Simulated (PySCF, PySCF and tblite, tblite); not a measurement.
**C7H11N: conformers and averaged spectra**

Aim: find the conformers of C7H11N (`[C-]#[N+]C1CCCCC1`), weigh them, and average their properties.

Computed with tblite 0.8.0 (tight binding) and PySCF 2.14.0 (DFT, with response routines of our own); each step states its level. Atoms count from 0 throughout.

## Step 1: The starting structure

19 atoms, charge 0, multiplicity 1; geometry from: MMFF94s geometry.

Bonds of the start (Å): C0–N1 1.18, C2–C3 1.55, C2–C7 1.53, C2–H8 1.10, C3–C4 1.53, C3–H10 1.09, C3–H9 1.08, C4–C5 1.53, C4–H11 1.10, C4–H12 1.10, C5–C6 1.53, C5–H13 1.10, C5–H14 1.09, C6–C7 1.53, C6–H15 1.11, C6–H16 1.09, C7–H17 1.10, C7–H18 1.10, N1–C2 1.43.

## Step 2: GFN2-xTB relaxation, conformer 1

The job: settings as JSON, then the geometry in Å.

```
{"job": {"xc": "GFN2-xTB", "basis": "xTB", "kind": "relax"}, "charge": 0, "multiplicity": 1}
C      3.693800     0.175800    -0.592700
N      2.578500     0.061300    -0.221100
C      1.246600    -0.100100     0.269900
C      0.513800     1.259900     0.221400
C     -0.948600     1.117200     0.654100
C     -1.682300     0.070600    -0.191800
C     -0.959000    -1.272100    -0.159500
C      0.508500    -1.139400    -0.569100
H      1.296200    -0.448500     1.307300
H      0.564100     1.674500    -0.777200
H      1.019600     1.963700     0.888600
H     -1.453600     2.084200     0.546400
H     -1.005400     0.842700     1.716700
H     -1.746300     0.418700    -1.229600
H     -2.705100    -0.038900     0.182900
H     -1.016000    -1.690900     0.869700
H     -1.469700    -1.978600    -0.816000
H      1.000300    -2.121200    -0.477700
H      0.554600    -0.869500    -1.629800
```

Command:

```bash
OMP_NUM_THREADS=1 python ens_run.py task.json out
```

The driver reads the study from task.json and runs its stages one after another.

What it wrote:

```text
step      E/eV     max force
  0    -638.59562    2.072
  1    -638.57900    4.370
  2    -638.63798    0.501
  3    -638.64389    0.354
  4    -638.65198    0.180
  5    -638.65500    0.157
  6    -638.65669    0.164
  7    -638.65850    0.144
  8    -638.66038    0.128
  9    -638.66190    0.104
 10    -638.66309    0.087
 11    -638.66431    0.100
 12    -638.66562    0.106
 13    -638.66674    0.080
 14    -638.66748    0.058
 15    -638.66798    0.046
 16    -638.66835    0.050
 17    -638.66861    0.042
 18    -638.66881    0.039
 19    -638.66881    0.039
 20    -638.66891    0.038
 21    -638.66913    0.125
 22    -638.66916    0.161
 23    -638.66932    0.038
 24    -638.66943    0.037
 25    -638.66967    0.091
 26    -638.66983    0.078
 27    -638.66993    0.031
 28    -638.67000    0.034
 29    -638.67009    0.059
 30    -638.67014    0.048
 31    -638.67019    0.023
 32    -638.67022    0.023
 33    -638.67027    0.052
 34    -638.67032    0.057
 35    -638.67036    0.036
 36    -638.67040    0.024
 37    -638.67044    0.042
 38    -638.67048    0.041
 39    -638.67051    0.025
 40    -638.67052    0.005
 41    -638.67052    0.007
 42    -638.67052    0.009
 43    -638.67053    0.007
 44    -638.67053    0.005
 45    -638.67054    0.008
 46    -638.67054    0.014
 47    -638.67055    0.013
 48    -638.67056    0.009
 49    -638.67058    0.008
 50    -638.67059    0.016
 51    -638.67060    0.017
 52    -638.67061    0.010
 53    -638.67062    0.005
 54    -638.67062    0.009
 55    -638.67062    0.010
 56    -638.67063    0.005
 57    -638.67063    0.003
```

The energy fell by 0.075 eV, and the atoms moved 0.05 Å (root mean square).

**GFN2-xTB relaxation, conformer 2**

The job: settings as JSON, then the geometry in Å.

```
{"job": {"xc": "GFN2-xTB", "basis": "xTB", "kind": "relax"}, "charge": 0, "multiplicity": 1}
C      2.152000    -1.439200     1.857300
N      1.763500    -0.866700     0.892300
C      1.341400    -0.181900    -0.278300
C      0.278900    -0.998000    -1.033900
C     -1.063800    -1.043600    -0.288800
C     -1.574100     0.360400     0.020300
C     -0.535800     1.170900     0.799800
C      0.814600     1.219400     0.083900
H      2.217900    -0.070200    -0.925500
H      0.635200    -2.031700    -1.169200
H      0.124800    -0.575300    -2.024300
H     -0.967600    -1.618300     0.635100
H     -1.805600    -1.565300    -0.903700
H     -2.494200     0.294400     0.597200
H     -1.812900     0.891900    -0.909300
H     -0.909000     2.189500     0.967300
H     -0.404700     0.731400     1.802800
H      0.691900     1.795300    -0.841000
H      1.537500     1.746300     0.710500
```

What it wrote:

```text
step      E/eV     max force
  0    -638.57014    2.674
  1    -638.49247    6.452
  2    -638.61760    0.559
  3    -638.62321    0.301
  4    -638.63297    0.226
  5    -638.63465    0.161
  6    -638.63638    0.106
  7    -638.63761    0.145
  8    -638.63955    0.150
  9    -638.64095    0.112
 10    -638.64234    0.088
 11    -638.64403    0.145
 12    -638.64662    0.207
 13    -638.64973    0.173
 14    -638.65225    0.096
 15    -638.65367    0.072
 16    -638.65448    0.065
 17    -638.65487    0.046
 18    -638.65506    0.036
 19    -638.65506    0.036
 20    -638.65513    0.036
 21    -638.65520    0.121
 22    -638.65531    0.024
 23    -638.65535    0.027
 24    -638.65547    0.030
 25    -638.65552    0.017
 26    -638.65558    0.020
 27    -638.65564    0.024
 28    -638.65571    0.029
 29    -638.65581    0.025
 30    -638.65591    0.022
 31    -638.65600    0.023
 32    -638.65607    0.022
 33    -638.65614    0.018
 34    -638.65620    0.016
 35    -638.65625    0.017
 36    -638.65630    0.019
 37    -638.65635    0.019
 38    -638.65640    0.015
 39    -638.65645    0.015
 40    -638.65650    0.017
 41    -638.65653    0.015
 42    -638.65656    0.013
 43    -638.65660    0.014
 44    -638.65662    0.010
 45    -638.65663    0.006
 46    -638.65663    0.004
 47    -638.65663    0.005
 48    -638.65664    0.005
 49    -638.65664    0.004
```

Relaxing gained 0.087 eV and moved the atoms by 0.07 Å on average (rms).

## Step 3: DFT optimisation, start 1: PBE0-D3(BJ)/def2-SVP

The job: settings as JSON, then the geometry in Å.

```
{"job": {"kind": "geom", "xc": "PBE0", "basis": "def2-SVP", "d3": "d3bj", "grid": 1, "maxiter": 40}, "charge": 0, "multiplicity": 1}
C      3.642175     0.163288    -0.544220
N      2.551584     0.040521    -0.160278
C      1.224311    -0.097302     0.272194
C      0.509123     1.256042     0.204393
C     -0.938883     1.106216     0.659962
C     -1.667382     0.075406    -0.197783
C     -0.951562    -1.270966    -0.136014
C      0.496373    -1.130002    -0.594558
H      1.251485    -0.446155     1.313930
H      0.538681     1.620398    -0.825454
H      1.033289     1.980101     0.832194
H     -1.443413     2.071734     0.593391
H     -0.959979     0.789284     1.705644
H     -1.698619     0.422157    -1.233257
H     -2.696421    -0.035226     0.149100
H     -0.973021    -1.647539     0.889665
H     -1.465001    -1.996814    -0.769013
H      1.011708    -2.090986    -0.531163
H      0.525746    -0.800907    -1.636194
```

What it wrote:

```text
step      E/eV     max force
  0     -8910.98634   1.1768
  1     -8911.03375   0.1659
  2     -8911.03506   0.0087
```

Run time: 33 s. Hardware: 1 thread of Arm Neoverse V2, shared host; peak memory 0.69 GiB.

Relaxing gained 0.049 eV and moved the atoms by 0.03 Å on average (rms).

## Step 4: DFT optimisation, start 2: PBE0-D3(BJ)/def2-SVP

The job: settings as JSON, then the geometry in Å.

```
{"job": {"kind": "geom", "xc": "PBE0", "basis": "def2-SVP", "d3": "d3bj", "grid": 1, "maxiter": 40}, "charge": 0, "multiplicity": 1}
C      1.965757    -1.404958     1.877786
N      1.687192    -0.848982     0.895521
C      1.327010    -0.176549    -0.282189
C      0.271424    -0.986337    -1.046439
C     -1.041045    -1.045591    -0.270081
C     -1.554865     0.361113     0.021640
C     -0.517393     1.144540     0.820307
C      0.800041     1.224578     0.054262
H      2.236590    -0.089516    -0.893508
H      0.647634    -1.996232    -1.225288
H      0.107925    -0.507375    -2.014256
H     -0.879842    -1.575501     0.671547
H     -1.779963    -1.604611    -0.847121
H     -2.489185     0.304989     0.582850
H     -1.758685     0.878274    -0.919594
H     -0.881798     2.153123     1.023969
H     -0.348091     0.649020     1.779105
H      0.651894     1.768009    -0.881447
H      1.545596     1.761256     0.645474
```

What it wrote:

```text
step      E/eV     max force
  0     -8911.00121   1.2150
  1     -8911.04929   0.1599
  2     -8911.05018   0.0131
```

It took 33 s on 1 thread of Arm Neoverse V2, shared host; peak memory 0.71 GiB.

Gain 0.049 eV; displacement 0.03 Å root mean square.

## Step 5: Shieldings, conformer 1: WP04/pcSseg-1 in chloroform

The job: settings as JSON, then the geometry in Å.

```
{"job": {"xc": "WP04", "basis": "pcSseg-1", "solvent": "chloroform", "kind": "nmr", "pop": true}, "charge": 0, "multiplicity": 1}
C      3.682000     0.156939    -0.536987
N      2.575679     0.041956    -0.165230
C      1.227575    -0.090613     0.254042
C      0.508994     1.259956     0.211764
C     -0.943448     1.115165     0.650326
C     -1.679923     0.069499    -0.180254
C     -0.955574    -1.272154    -0.149209
C      0.496768    -1.136742    -0.590760
H      1.248545    -0.441491     1.301984
H      0.558412     1.643278    -0.821999
H      1.047013     1.981461     0.845726
H     -1.449985     2.090831     0.583574
H     -0.975068     0.823729     1.715780
H     -1.749841     0.419997    -1.225571
H     -2.714876    -0.045636     0.178981
H     -0.987891    -1.681154     0.876836
H     -1.470638    -2.006113    -0.788723
H      1.026417    -2.099293    -0.520785
H      0.546034    -0.820365    -1.646957
```

What it wrote:

```text
coarse grid: 15488 points
cycle   1  E = -336.0920996735  dE =  7.206e-01  |g| = 6.543e-01  |ddm| = 3.939e+00
cycle   2  E = -336.0218493828  dE =  7.025e-02  |g| = 8.376e-01  |ddm| = 1.192e+00
cycle   3  E = -336.1942162556  dE = -1.724e-01  |g| = 1.874e-01  |ddm| = 7.302e-01
cycle   4  E = -336.2007127136  dE = -6.496e-03  |g| = 9.004e-02  |ddm| = 1.702e-01
cycle   5  E = -336.2023838425  dE = -1.671e-03  |g| = 1.503e-02  |ddm| = 5.816e-02
cycle   6  E = -336.2024291523  dE = -4.531e-05  |g| = 4.601e-03  |ddm| = 1.434e-02
cycle   7  E = -336.2024337851  dE = -4.633e-06  |g| = 1.007e-03  |ddm| = 3.718e-03
final grid: 148544 points
cycle   8  E = -336.2770327735  dE = -8.283e-05  |g| = 7.943e-03  |ddm| = 4.347e-02
cycle   9  E = -336.2770193835  dE =  1.339e-05  |g| = 1.079e-02  |ddm| = 1.494e-02
cycle  10  E = -336.2770489890  dE = -2.961e-05  |g| = 1.252e-03  |ddm| = 8.837e-03
cycle  11  E = -336.2770492250  dE = -2.360e-07  |g| = 8.240e-04  |ddm| = 1.357e-03
cycle  12  E = -336.2770493651  dE = -1.401e-07  |g| = 1.382e-04  |ddm| = 5.048e-04
cycle  13  E = -336.2770493688  dE = -3.705e-09  |g| = 3.917e-05  |ddm| = 1.154e-04
cycle  14  E = -336.2770493692  dE = -3.307e-10  |g| = 7.303e-06  |ddm| = 3.079e-05
converged SCF energy = -336.2770493692

GIAO shielding tensors (ppm)
atom      isotropic    diamagn.    paramagn.     s11        s22        s33       span
  0 C        2.528     262.173    -259.645   -122.595   -121.684    251.863    374.457
  1 N       47.946     334.786    -286.840   -116.215   -102.599    362.650    478.865
  2 C      118.369     249.170    -130.801     96.999    111.267    146.840     49.840
  3 C      135.389     249.013    -113.624    124.575    133.240    148.352     23.776
  4 C      144.124     249.107    -104.982    139.851    142.184    150.338     10.487
  5 C      144.315     249.055    -104.740    140.709    145.550    146.687      5.978
  6 C      144.117     249.105    -104.988    139.837    142.174    150.340     10.503
  7 C      135.329     249.030    -113.702    124.467    133.169    148.350     23.883
  8 H       28.396      30.826      -2.430     24.593     29.318     31.278      6.685
  9 H       30.113      31.807      -1.694     27.171     29.104     34.063      6.892
 10 H       29.591      29.637      -0.046     25.375     28.661     34.735      9.360
 11 H       29.986      28.974       1.012     25.351     28.004     36.604     11.254
 12 H       30.385      31.276      -0.891     26.796     28.602     35.757      8.961
 13 H       30.450      31.306      -0.856     27.255     28.337     35.758      8.503
 14 H       30.145      28.723       1.421     25.745     27.945     36.744     10.999
 15 H       30.383      31.278      -0.895     26.794     28.601     35.754      8.960
 16 H       29.986      28.979       1.008     25.352     28.004     36.603     11.251
 17 H       29.589      29.655      -0.067     25.376     28.663     34.727      9.352
 18 H       30.111      31.819      -1.708     27.171     29.106     34.055      6.884
```

Wall time 24 s (1 thread of Arm Neoverse V2, shared host); peak memory 1.1 GiB.

This run: HOMO -9.81 eV, LUMO -1.47 eV; dipole 4.86 D.

## Step 6: Single-point energy, conformer 1: B3LYP/def2-SVPD in chloroform

Changed since step 5:

```diff
@@ -1,2 +1,2 @@
-{"job": {"xc": "WP04", "basis": "pcSseg-1", "solvent": "chloroform", "kind": "nmr", "pop": true}, "charge": 0, "multiplicity": 1}
+{"job": {"xc": "B3LYP", "basis": "def2-SVPD", "solvent": "chloroform", "kind": "sp"}, "charge": 0, "multiplicity": 1}
 C      3.682000     0.156939    -0.536987
```

What it wrote:

```text
coarse grid: 15488 points
cycle   1  E = -327.7639860976  dE =  7.829e-01  |g| = 4.169e-01  |ddm| = 6.825e+00
cycle   2  E = -327.7464527751  dE =  1.753e-02  |g| = 4.966e-01  |ddm| = 1.677e+00
cycle   3  E = -327.8105291406  dE = -6.408e-02  |g| = 6.706e-02  |ddm| = 7.579e-01
cycle   4  E = -327.8111712027  dE = -6.421e-04  |g| = 4.204e-02  |ddm| = 1.977e-01
cycle   5  E = -327.8114761040  dE = -3.049e-04  |g| = 1.635e-02  |ddm| = 5.199e-02
cycle   6  E = -327.8115361264  dE = -6.002e-05  |g| = 3.481e-03  |ddm| = 2.845e-02
cycle   7  E = -327.8115391565  dE = -3.030e-06  |g| = 5.181e-04  |ddm| = 6.337e-03
final grid: 148544 points
cycle   8  E = -327.8757785784  dE = -6.846e-05  |g| = 4.789e-03  |ddm| = 2.255e-01
cycle   9  E = -327.8757742364  dE =  4.342e-06  |g| = 6.335e-03  |ddm| = 1.982e-02
cycle  10  E = -327.8757846572  dE = -1.042e-05  |g| = 7.521e-04  |ddm| = 9.020e-03
cycle  11  E = -327.8757847478  dE = -9.055e-08  |g| = 4.775e-04  |ddm| = 1.642e-03
cycle  12  E = -327.8757847957  dE = -4.793e-08  |g| = 1.014e-04  |ddm| = 7.074e-04
cycle  13  E = -327.8757847979  dE = -2.196e-09  |g| = 2.318e-05  |ddm| = 2.474e-04
cycle  14  E = -327.8757847980  dE = -1.219e-10  |g| = 3.580e-06  |ddm| = 5.260e-05
converged SCF energy = -327.8757847980
```

Run time: 18 s. Hardware: 1 thread of Arm Neoverse V2, shared host; peak memory 1 GiB.

Key values: HOMO -8.37 eV, LUMO 0.31 eV; dipole 5.21 D.

## Step 7: Shieldings, conformer 2: WP04/pcSseg-1 in chloroform

The job: settings as JSON, then the geometry in Å.

```
{"job": {"xc": "WP04", "basis": "pcSseg-1", "solvent": "chloroform", "kind": "nmr", "pop": false}, "charge": 0, "multiplicity": 1}
C      1.981775    -1.423538     1.902088
N      1.709428    -0.861321     0.909314
C      1.329218    -0.177753    -0.279994
C      0.275003    -0.990054    -1.041195
C     -1.048410    -1.046200    -0.287783
C     -1.561733     0.352122     0.042932
C     -0.520860     1.161303     0.811087
C      0.803594     1.221772     0.059842
H      2.237299    -0.086901    -0.898211
H      0.663686    -2.000949    -1.239104
H      0.131924    -0.501828    -2.020167
H     -0.907113    -1.617213     0.646072
H     -1.791030    -1.601980    -0.881689
H     -2.497676     0.288313     0.620386
H     -1.811403     0.879265    -0.896188
H     -0.886934     2.182484     1.001639
H     -0.353270     0.701561     1.800309
H      0.672252     1.760689    -0.893915
H      1.564445     1.769478     0.637115
```

What it wrote:

```text
coarse grid: 15488 points
cycle   1  E = -336.0873142108  dE =  7.168e-01  |g| = 6.607e-01  |ddm| = 3.927e+00
cycle   2  E = -336.0068482778  dE =  8.047e-02  |g| = 8.713e-01  |ddm| = 1.210e+00
cycle   3  E = -336.1889911015  dE = -1.821e-01  |g| = 2.184e-01  |ddm| = 7.724e-01
cycle   4  E = -336.1979628767  dE = -8.972e-03  |g| = 9.107e-02  |ddm| = 1.823e-01
cycle   5  E = -336.1996941991  dE = -1.731e-03  |g| = 1.278e-02  |ddm| = 5.827e-02
cycle   6  E = -336.1997252947  dE = -3.110e-05  |g| = 4.519e-03  |ddm| = 1.237e-02
cycle   7  E = -336.1997299454  dE = -4.651e-06  |g| = 8.670e-04  |ddm| = 3.745e-03
final grid: 148544 points
cycle   8  E = -336.2756621258  dE = -8.691e-05  |g| = 8.540e-03  |ddm| = 4.784e-02
cycle   9  E = -336.2756465741  dE =  1.555e-05  |g| = 1.164e-02  |ddm| = 1.640e-02
cycle  10  E = -336.2756810066  dE = -3.443e-05  |g| = 1.121e-03  |ddm| = 9.702e-03
cycle  11  E = -336.2756811229  dE = -1.163e-07  |g| = 9.108e-04  |ddm| = 1.334e-03
cycle  12  E = -336.2756812968  dE = -1.739e-07  |g| = 1.285e-04  |ddm| = 5.307e-04
cycle  13  E = -336.2756812999  dE = -3.088e-09  |g| = 3.864e-05  |ddm| = 1.068e-04
cycle  14  E = -336.2756813002  dE = -3.430e-10  |g| = 6.393e-06  |ddm| = 3.268e-05
converged SCF energy = -336.2756813002

GIAO shielding tensors (ppm)
atom      isotropic    diamagn.    paramagn.     s11        s22        s33       span
  0 C        1.197     263.636    -262.438   -129.100   -121.401    254.093    383.194
  1 N       50.845     337.612    -286.767   -113.339    -89.880    355.755    469.094
  2 C      119.135     251.562    -132.427     95.948    112.681    148.776     52.828
  3 C      137.478     249.243    -111.765    130.228    136.464    145.743     15.515
  4 C      148.040     249.118    -101.078    141.345    145.583    157.193     15.848
  5 C      143.460     249.468    -106.008    140.232    143.782    146.366      6.134
  6 C      148.030     249.097    -101.068    141.370    145.556    157.164     15.794
  7 C      137.518     249.245    -111.727    130.303    136.516    145.736     15.433
  8 H       27.969      28.971      -1.002     24.171     26.845     32.891      8.720
  9 H       29.751      29.768      -0.016     25.756     27.924     35.574      9.818
 10 H       30.185      31.567      -1.383     27.014     27.903     35.637      8.624
 11 H       29.870      32.356      -2.486     26.829     28.510     34.270      7.440
 12 H       30.150      29.251       0.898     25.507     28.018     36.924     11.416
 13 H       30.007      29.368       0.639     25.682     27.889     36.449     10.767
 14 H       30.401      31.230      -0.829     26.787     28.488     35.927      9.141
 15 H       30.150      29.246       0.904     25.507     28.020     36.924     11.417
 16 H       29.872      32.347      -2.475     26.832     28.509     34.275      7.443
 17 H       30.186      31.566      -1.380     27.017     27.904     35.639      8.622
 18 H       29.751      29.757      -0.006     25.755     27.922     35.576      9.821
```

Run time: 23 s. Hardware: 1 thread of Arm Neoverse V2, shared host; peak memory 1.2 GiB.

Key values: HOMO -9.81 eV, LUMO -1.53 eV; dipole 4.52 D.

## Step 8: Single-point energy, conformer 2: B3LYP/def2-SVPD in chloroform

Changed since step 7:

```diff
@@ -1,2 +1,2 @@
-{"job": {"xc": "WP04", "basis": "pcSseg-1", "solvent": "chloroform", "kind": "nmr", "pop": false}, "charge": 0, "multiplicity": 1}
+{"job": {"xc": "B3LYP", "basis": "def2-SVPD", "solvent": "chloroform", "kind": "sp"}, "charge": 0, "multiplicity": 1}
 C      1.981775    -1.423538     1.902088
```

What it wrote:

```text
coarse grid: 15488 points
cycle   1  E = -327.7610101987  dE =  7.777e-01  |g| = 4.208e-01  |ddm| = 6.947e+00
cycle   2  E = -327.7439240628  dE =  1.709e-02  |g| = 4.976e-01  |ddm| = 1.772e+00
cycle   3  E = -327.8088263891  dE = -6.490e-02  |g| = 5.840e-02  |ddm| = 7.406e-01
cycle   4  E = -327.8095183897  dE = -6.920e-04  |g| = 2.142e-02  |ddm| = 1.965e-01
cycle   5  E = -327.8095691271  dE = -5.074e-05  |g| = 1.488e-02  |ddm| = 4.953e-02
cycle   6  E = -327.8096125488  dE = -4.342e-05  |g| = 3.746e-03  |ddm| = 1.930e-02
cycle   7  E = -327.8096159736  dE = -3.425e-06  |g| = 4.619e-04  |ddm| = 6.024e-03
final grid: 148544 points
cycle   8  E = -327.8748006663  dE = -7.219e-05  |g| = 5.280e-03  |ddm| = 2.045e-01
cycle   9  E = -327.8747956254  dE =  5.041e-06  |g| = 6.924e-03  |ddm| = 1.933e-02
cycle  10  E = -327.8748080823  dE = -1.246e-05  |g| = 6.226e-04  |ddm| = 9.359e-03
cycle  11  E = -327.8748081237  dE = -4.146e-08  |g| = 4.901e-04  |ddm| = 1.943e-03
cycle  12  E = -327.8748081746  dE = -5.091e-08  |g| = 1.079e-04  |ddm| = 5.686e-04
cycle  13  E = -327.8748081770  dE = -2.382e-09  |g| = 2.303e-05  |ddm| = 2.465e-04
cycle  14  E = -327.8748081771  dE = -1.251e-10  |g| = 3.100e-06  |ddm| = 5.534e-05
converged SCF energy = -327.8748081771
```

Run time: 18 s. Hardware: 1 thread of Arm Neoverse V2, shared host; peak memory 0.99 GiB.

Key values: HOMO -8.38 eV, LUMO 0.10 eV; dipole 4.85 D.

[end of part 1 of 2]
